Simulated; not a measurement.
# EuH2: the cost of one run

Program: an electronic-structure code. Level of theory: DFT PBE+U (U_eff = 6 eV on Eu 4f), scalar-relativistic, plane waves, PAW. These are calculated values, not measurements.

2 further runs of the same task are left out: 2 that didn't finish.

## 1. The structure to begin with

Symmetry: I4/mmm, No. 139, tetragonal system. The conventional cell has a = 4.249 Å, b = 4.249 Å, c = 5.212 Å, α = 90.00°, β = 90.00°, γ = 90.00°. Eu (site symmetry 4/mmm) has 8 H at 2.49 Å as nearest neighbours. H (site symmetry -4m2) has 4 Eu at 2.49 Å as nearest neighbours.

Structure file:

```cif
data_structure
_symmetry_space_group_name_H-M 'I4/mmm'
_symmetry_Int_Tables_number 139
_cell_length_a 4.2485
_cell_length_b 4.2485
_cell_length_c 5.2122
_cell_angle_alpha 90.000
_cell_angle_beta 90.000
_cell_angle_gamma 90.000
_cell_volume 94.08
loop_
_atom_site_label
_atom_site_type_symbol
_atom_site_symmetry_multiplicity
_atom_site_Wyckoff_symbol
_atom_site_fract_x
_atom_site_fract_y
_atom_site_fract_z
_atom_site_occupancy
Eu1 Eu 2 a 0.00000 0.00000 0.00000 1
H1 H 4 d 0.00000 0.50000 0.25000 1
```

The moments start at Eu 7.00 μB.

## 2. Seeding the open shells on a coarse mesh

The input, input.yaml:

```yaml
crystal:
  lattice:
    - [-2.1242602923, 2.1242602923, 2.6061047]
    - [2.1242602923, -2.1242602923, 2.6061047]
    - [2.1242602923, 2.1242602923, -2.6061047]
  atoms:
    - { symbol: Eu, position: [0.0, 0.0, 0.0], spin: 7.0 }
    - { symbol: H, position: [0.75, 0.25, 0.5] }
    - { symbol: H, position: [0.25, 0.75, 0.5] }
basis:
  ecutwfc: 420
  ecutrho_ratio: 4
kpoints:
  mp_grid: { grid: [5, 5, 5] }
hamiltonian:
  xc: pbe
  hubbard: { sites: [{ species: Eu, l: f, u_eff: 6.0 }] }
scf:
  occupations: { method: gaussian, width: 0.05 }
output:
  forces: true
  stress: true
  eigenvalues: true
  populations: true
  hubbard: { sites: [{ species: Eu, l: f }] }
magnetization:
  spin_polarized: true
```

Command:

```bash
dft run input.yaml --threads 2 --pin off --max-ram 2662MiB --backend cpu --events-out ev --progress --plain --runs-dir out
```

**Question.** How long does this run take on 2 threads of Arm Neoverse V1, shared host, and how much memory does it need?

About 3.6 s, with a peak of 0.29 GiB.
